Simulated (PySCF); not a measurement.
# TiH₈O₄ (+2): ligand-field states, part 2 of 2

PySCF 2.14.0. Atoms count from 0. The steps go on from the part before.

## (7) Ligand-field states: state-averaged CASSCF (angle to the S4 axis at 72°)

What the job is given:

```
{"job": {"kind": "lf", "basis": {"metal": "x2c-TZVPall", "ligand": "x2c-SVPall"}, "nevpt": true, "reuse": true}, "charge": 2, "metal": "Ti", "open_shell": "d2"}
Ti     0.000000     0.000000     0.000000
O      1.412247     1.412247     0.648936
H      1.250926     2.346941     0.826620
H      2.346941     1.250926     0.826620
O     -1.412247    -1.412247     0.648936
H     -1.250926    -2.346941     0.826620
H     -2.346941    -1.250926     0.826620
O     -1.412247     1.412247    -0.648936
H     -2.346941     1.250926    -0.826620
H     -1.250926     2.346941    -0.826620
O      1.412247    -1.412247    -0.648936
H      2.346941    -1.250926    -0.826620
H      1.250926    -2.346941    -0.826620
```

Method: state-averaged CASSCF of the metal d shell, SC-NEVPT2 on the averaged canonical orbitals, state-interaction spin-orbit coupling.

Standard output:

```text
basis functions 144, electrons 60, active (2e, 5o)
start from the orbitals of the previous structure
stage 1: DIIS on the effective Fock matrix, level shift 0.30
cycle   1  E = -1155.0265486647  dE = -1.155e+03  max|g| = 1.393e+00
cycle   2  E = -1156.2926323215  dE = -1.266e+00  max|g| = 3.823e-01
cycle   3  E = -1156.3937407728  dE = -1.011e-01  max|g| = 1.010e-01
cycle   4  E = -1156.4062474568  dE = -1.251e-02  max|g| = 4.379e-02
cycle   5  E = -1156.4084025790  dE = -2.155e-03  max|g| = 2.217e-02
cycle   6  E = -1156.4089035485  dE = -5.010e-04  max|g| = 1.085e-02
cycle   7  E = -1156.4090265449  dE = -1.230e-04  max|g| = 5.136e-03
cycle   8  E = -1156.4090592861  dE = -3.274e-05  max|g| = 2.161e-03
cycle   9  E = -1156.4090658010  dE = -6.515e-06  max|g| = 9.244e-04
cycle  10  E = -1156.4090673146  dE = -1.514e-06  max|g| = 3.960e-04
cycle  11  E = -1156.4090676508  dE = -3.362e-07  max|g| = 1.844e-04
cycle  12  E = -1156.4090677166  dE = -6.583e-08  max|g| = 9.283e-05
cycle  13  E = -1156.4090677301  dE = -1.352e-08  max|g| = 4.688e-05
cycle  14  E = -1156.4090677329  dE = -2.755e-09  max|g| = 2.525e-05
cycle  15  E = -1156.4090677335  dE = -6.658e-10  max|g| = 1.243e-05
cycle  16  E = -1156.4090677337  dE = -1.551e-10  max|g| = 6.168e-06
converged average energy = -1156.4090677337

 mult deg   label        CASSCF/cm-1   NEVPT2/cm-1
   3   1   3B1                 0.0           0.0
   3   2   3E               2250.8        2855.4
   3   1   3A2              5599.7        6730.1
   1   1   1B1             10202.2        8752.8
   3   2   3E               9255.0        9368.7
   1   1   1A1             12628.6       10535.0
   1   2   1E              14759.2       13308.2
   3   1   3B2             13544.4       14858.7
   1   1   1A1             17419.9       15810.5
   1   1   1B2             17209.2       16508.4
   1   2   1E              17911.3       16535.2
   1   1   1B1             19064.9       18057.5
   3   2   3E              20837.5       20766.7
   3   1   3A2             24715.1       23560.3
   1   1   1B2             26972.4       26326.1
   1   1   1A1             30368.3       28057.1
   1   1   1A2             29475.3       28650.4
   1   2   1E              30472.9       30140.9
   1   1   1A1             53594.4       49125.8

spin-orbit levels / cm-1
      0.00  x1  3B1 1.00
      3.16  x2  3B1 1.00
   2834.56  x1  3E 1.00
   2843.08  x1  3E 1.00
   2865.66  x2  3E 1.00
   2882.61  x1  3E 1.00
   2890.97  x1  3E 1.00
   6738.99  x2  3A2 1.00
   6739.90  x1  3A2 1.00
   8709.10  x1  1B1 0.92 3E 0.08
   9339.21  x1  3E 1.00
   9378.38  x2  3E 1.00
   9387.09  x1  3E 0.92 1B1 0.08
   9415.98  x1  3E 0.99
   9418.45  x1  3E 1.00
  10550.48  x1  1A1 1.00
  13316.08  x2  1E 1.00
  14868.82  x2  3B2 1.00
  14870.76  x1  3B2 1.00
  15821.08  x1  1A1 1.00
  16514.52  x1  1B2 1.00
  16546.91  x2  1E 1.00
  18069.16  x1  1B1 1.00
  20758.88  x1  3E 1.00
  20762.09  x1  3E 1.00
  20777.90  x2  3E 1.00
  20793.04  x1  3E 1.00
  20794.29  x1  3E 1.00
  23571.09  x2  3A2 1.00
  23572.39  x1  3A2 1.00
```

Run time: 4.4 s. Hardware: 1 thread of Arm Neoverse V2, shared host; peak memory 0.3 GiB.

Key values:

```tsv
quantity	value
spin-orbit constant ζ	113 cm⁻¹
```

Powder susceptibility:

```tsv
T (K)	χT (cm³ K/mol)	μ(eff)
2	0.646	2.27
20	0.900	2.68
100	0.942	2.74
300	1.034	2.88
```

## (8) Ligand-field states: state-averaged CASSCF (angle to the S4 axis at 80°)

What the job is given:

```
{"job": {"kind": "lf", "basis": {"metal": "x2c-TZVPall", "ligand": "x2c-SVPall"}, "nevpt": true, "reuse": true}, "charge": 2, "metal": "Ti", "open_shell": "d2"}
Ti     0.000000     0.000000     0.000000
O      1.462365     1.462365     0.364661
H      1.314767     2.410782     0.464509
H      2.410782     1.314767     0.464509
O     -1.462365    -1.462365     0.364661
H     -1.314767    -2.410782     0.464509
H     -2.410782    -1.314767     0.464509
O     -1.462365     1.462365    -0.364661
H     -2.410782     1.314767    -0.464509
H     -1.314767     2.410782    -0.464509
O      1.462365    -1.462365    -0.364661
H      2.410782    -1.314767    -0.464509
H      1.314767    -2.410782    -0.464509
```

Level: state-averaged CASSCF of the metal d shell, SC-NEVPT2 on the averaged canonical orbitals, state-interaction spin-orbit coupling.

Standard output:

```text
basis functions 144, electrons 60, active (2e, 5o)
start from the orbitals of the previous structure
stage 1: DIIS on the effective Fock matrix, level shift 0.30
cycle   1  E = -1154.6097761926  dE = -1.155e+03  max|g| = 1.628e+00
cycle   2  E = -1156.2514188150  dE = -1.642e+00  max|g| = 4.474e-01
cycle   3  E = -1156.3834508274  dE = -1.320e-01  max|g| = 1.222e-01
cycle   4  E = -1156.3995065238  dE = -1.606e-02  max|g| = 4.675e-02
cycle   5  E = -1156.4022543114  dE = -2.748e-03  max|g| = 2.483e-02
cycle   6  E = -1156.4028910443  dE = -6.367e-04  max|g| = 1.206e-02
cycle   7  E = -1156.4030540511  dE = -1.630e-04  max|g| = 5.650e-03
cycle   8  E = -1156.4030973858  dE = -4.333e-05  max|g| = 2.355e-03
cycle   9  E = -1156.4031064031  dE = -9.017e-06  max|g| = 9.577e-04
cycle  10  E = -1156.4031086354  dE = -2.232e-06  max|g| = 4.661e-04
cycle  11  E = -1156.4031091991  dE = -5.637e-07  max|g| = 2.071e-04
cycle  12  E = -1156.4031093309  dE = -1.318e-07  max|g| = 1.013e-04
cycle  13  E = -1156.4031093626  dE = -3.170e-08  max|g| = 5.434e-05
cycle  14  E = -1156.4031093701  dE = -7.483e-09  max|g| = 2.878e-05
cycle  15  E = -1156.4031093718  dE = -1.712e-09  max|g| = 1.420e-05
cycle  16  E = -1156.4031093721  dE = -3.088e-10  max|g| = 7.283e-06
converged average energy = -1156.4031093721

 mult deg   label        CASSCF/cm-1   NEVPT2/cm-1
   3   1   3B1                 0.0           0.0
   3   2   3E               1377.8        2396.8
   3   1   3A2              3905.1        5616.1
   1   1   1B1              9504.2        8337.5
   3   2   3E               8421.8        8615.6
   1   1   1A1             12803.7       10621.2
   1   2   1E              14102.0       13015.9
   1   1   1A1             16151.8       14876.8
   1   1   1B2             15450.4       15348.3
   1   2   1E              16480.5       15399.8
   1   1   1B1             17676.8       17141.1
   3   1   3B2             15672.8       17468.8
   3   2   3E              22193.3       23160.6
   3   1   3A2             27837.6       27445.8
   1   1   1A1             31054.0       28410.6
   1   1   1B2             28542.6       28446.0
   1   2   1E              32252.7       32745.1
   1   1   1A2             32926.8       32827.4
   1   1   1A1             58367.0       55461.4

spin-orbit levels / cm-1
      0.00  x1  3B1 1.00
      3.95  x2  3B1 1.00
   2384.24  x1  3E 1.00
   2393.77  x1  3E 1.00
   2408.38  x2  3E 1.00
   2417.27  x1  3E 1.00
   2427.18  x1  3E 1.00
   5627.77  x2  3A2 1.00
   5630.36  x1  3A2 1.00
   8239.32  x1  1B1 0.76 3E 0.24
   8591.06  x1  3E 1.00
   8626.69  x2  3E 1.00
   8661.01  x1  3E 1.00
   8663.22  x1  3E 1.00
   8696.88  x1  3E 0.76 1B1 0.24
  10636.87  x1  1A1 1.00
  13026.64  x2  1E 1.00
  14888.40  x1  1A1 1.00
  15358.71  x1  1B2 1.00
  15410.13  x2  1E 1.00
  17144.50  x1  1B1 0.98
  17481.47  x2  3B2 1.00
  17489.46  x1  3B2 0.97
  23168.38  x1  3E 1.00
  23170.99  x1  3E 1.00
  23172.74  x1  3E 1.00
  23173.29  x2  3E 1.00
  23175.06  x1  3E 1.00
  27457.29  x1  3A2 1.00
  27457.35  x2  3A2 1.00
```

Run time: 4.4 s. Hardware: 1 thread of Arm Neoverse V2, shared host; peak memory 0.3 GiB.

Key values:

```tsv
quantity	value
spin-orbit constant ζ	115 cm⁻¹
```

Powder susceptibility:

```tsv
T (K)	χT (cm³ K/mol)	μ(eff)
2	0.547	2.09
20	0.883	2.66
100	0.934	2.73
300	1.041	2.89
```

## (9) Ligand-field states: state-averaged CASSCF (angle to the S4 axis at 90°)

What the job is given:

```
{"job": {"kind": "lf", "basis": {"metal": "x2c-TZVPall", "ligand": "x2c-SVPall"}, "nevpt": true, "reuse": true}, "charge": 2, "metal": "Ti", "open_shell": "d2"}
Ti     0.000000     0.000000     0.000000
O      1.484924     1.484924     0.000000
H      1.343503     2.439518     0.000000
H      2.439518     1.343503     0.000000
O     -1.484924    -1.484924     0.000000
H     -1.343503    -2.439518     0.000000
H     -2.439518    -1.343503     0.000000
O     -1.484924     1.484924     0.000000
H     -2.439518     1.343503     0.000000
H     -1.343503     2.439518     0.000000
O      1.484924    -1.484924     0.000000
H      2.439518    -1.343503     0.000000
H      1.343503    -2.439518     0.000000
```

Level: state-averaged CASSCF of the metal d shell, SC-NEVPT2 on the averaged canonical orbitals, state-interaction spin-orbit coupling.

Standard output:

```text
basis functions 144, electrons 60, active (2e, 5o)
start from the orbitals of the previous structure
stage 1: DIIS on the effective Fock matrix, level shift 0.30
cycle   1  E = -1153.7001538071  dE = -1.154e+03  max|g| = 1.839e+00
cycle   2  E = -1156.1604523222  dE = -2.460e+00  max|g| = 5.805e-01
cycle   3  E = -1156.3672373735  dE = -2.068e-01  max|g| = 1.640e-01
cycle   4  E = -1156.3928813714  dE = -2.564e-02  max|g| = 6.414e-02
cycle   5  E = -1156.3973600248  dE = -4.479e-03  max|g| = 3.224e-02
cycle   6  E = -1156.3984309345  dE = -1.071e-03  max|g| = 1.532e-02
cycle   7  E = -1156.3987249330  dE = -2.940e-04  max|g| = 6.803e-03
cycle   8  E = -1156.3988067071  dE = -8.177e-05  max|g| = 3.362e-03
cycle   9  E = -1156.3988265236  dE = -1.982e-05  max|g| = 1.636e-03
cycle  10  E = -1156.3988325087  dE = -5.985e-06  max|g| = 8.113e-04
cycle  11  E = -1156.3988344134  dE = -1.905e-06  max|g| = 3.954e-04
cycle  12  E = -1156.3988349881  dE = -5.747e-07  max|g| = 2.169e-04
cycle  13  E = -1156.3988351465  dE = -1.584e-07  max|g| = 1.141e-04
cycle  14  E = -1156.3988351888  dE = -4.233e-08  max|g| = 5.454e-05
cycle  15  E = -1156.3988351985  dE = -9.640e-09  max|g| = 2.253e-05
cycle  16  E = -1156.3988352002  dE = -1.706e-09  max|g| = 8.568e-06
converged average energy = -1156.3988352002

 mult deg   label        CASSCF/cm-1   NEVPT2/cm-1
   3   1   3B2g                0.0           0.0
   3   2   3Eg               902.2        2123.9
   3   1   3A2g             3004.5        5030.2
   1   1   1B2g             9140.0        8142.1
   3   2   3Eg              7936.9        8224.8
   1   1   1A1g            12812.6       10462.9
   1   2   1Eg             13692.5       12752.4
   1   1   1A1g            15569.2       14585.9
   1   1   1B1g            14495.5       14722.2
   1   2   1Eg             15803.1       14935.6
   1   1   1B2g            17003.0       16698.5
   3   1   3B1g            16750.8       18891.2
   3   2   3Eg             23009.7       24547.2
   1   1   1A1g            31212.7       28460.5
   3   1   3A2g            29513.6       29570.3
   1   1   1B1g            29363.4       29637.7
   1   2   1Eg             33201.2       34180.8
   1   1   1A2g            34753.1       35090.0
   1   1   1A1g            61374.8       59325.8

spin-orbit levels / cm-1
      0.00  x1  3B2g 0.99
      4.55  x2  3B2g 1.00
   2116.05  x1  3Eg 1.00
   2126.53  x1  3Eg 0.99
   2136.77  x2  3Eg 1.00
   2141.21  x1  3Eg 1.00
   2152.12  x1  3Eg 1.00
   5043.72  x2  3A2g 1.00
   5047.06  x1  3A2g 1.00
   7975.03  x1  1B2g 0.56 3Eg 0.44
   8202.21  x1  3Eg 1.00
   8236.88  x2  3Eg 1.00
   8270.35  x1  3Eg 1.00
   8272.76  x1  3Eg 1.00
   8378.62  x1  3Eg 0.56 1B2g 0.44
  10479.64  x1  1A1g 1.00
  12764.89  x2  1Eg 1.00
  14598.42  x1  1A1g 1.00
  14734.35  x1  1B1g 1.00
  14947.36  x2  1Eg 1.00
  16709.91  x1  1B2g 1.00
  18904.27  x2  3B1g 1.00
  18905.48  x1  3B1g 1.00
  24553.63  x1  3Eg 1.00
  24556.84  x1  3Eg 1.00
  24560.90  x2  3Eg 1.00
  24561.82  x1  3Eg 1.00
  24564.61  x1  3Eg 1.00
  28474.25  x1  1A1g 1.00
  29582.72  x2  3A2g 1.00
```

Run time: 4.4 s. Hardware: 1 thread of Arm Neoverse V2, shared host; peak memory 0.3 GiB.

Key values:

```tsv
quantity	value
spin-orbit constant ζ	116 cm⁻¹
```

Powder susceptibility:

```tsv
T (K)	χT (cm³ K/mol)	μ(eff)
2	0.481	1.96
20	0.869	2.64
100	0.927	2.72
300	1.047	2.89
```

## (10) The runs side by side

From the NEVPT2 states (cm⁻¹; the spread is that of the fitted one-electron ligand-field levels):

```tsv
step	setting	ground state	next state	orbital spread	Racah B	ζ	μ(eff), 300 K
2	as given	3B1	3E at 3658	7554	663	111	2.87
3	angle to the S4 axis at 45	3B1	3E at 4339	7750	668	110	2.86
4	angle to the S4 axis at 50	3B1	3E at 3938	6980	665	110	2.86
5	angle to the S4 axis at 60	3B1	3E at 3434	9196	679	111	2.87
6	angle to the S4 axis at 65	3B1	3E at 3227	10954	709	112	2.87
7	angle to the S4 axis at 72	3B1	3E at 2855	13733	746	113	2.88
8	angle to the S4 axis at 80	3B1	3E at 2397	17324	772	115	2.89
9	angle to the S4 axis at 90	3B2g	3Eg at 2124	19513	785	116	2.89
```

## (11) What came out

The summary covers parts 1 to 2.

```
                                                         quantity       value
            spin-orbit constant ζ (step 2, state-averaged CASSCF)    111 cm⁻¹
ground multiplicity, μ(eff) at 300 K (step 2, 4 donors at 2.10 Å)  3, 2.87 μB
ground multiplicity, μ(eff) at 300 K (step 3, 4 donors at 2.10 Å)  3, 2.86 μB
ground multiplicity, μ(eff) at 300 K (step 4, 4 donors at 2.10 Å)  3, 2.86 μB
ground multiplicity, μ(eff) at 300 K (step 5, 4 donors at 2.10 Å)  3, 2.87 μB
ground multiplicity, μ(eff) at 300 K (step 6, 4 donors at 2.10 Å)  3, 2.87 μB
ground multiplicity, μ(eff) at 300 K (step 7, 4 donors at 2.10 Å)  3, 2.88 μB
ground multiplicity, μ(eff) at 300 K (step 8, 4 donors at 2.10 Å)  3, 2.89 μB
ground multiplicity, μ(eff) at 300 K (step 9, 4 donors at 2.10 Å)  3, 2.89 μB
```

In words: In step 2, χT goes from 0.82 at 2 K to 1.03 cm³ K/mol at 300 K, as higher levels fill or mix in. The spread of the ligand-field levels runs from 6980 cm⁻¹ (angle to the S4 axis at 50) to 19513 cm⁻¹ (angle to the S4 axis at 90); μ(eff) at 300 K: 2.86 to 2.89 μB.
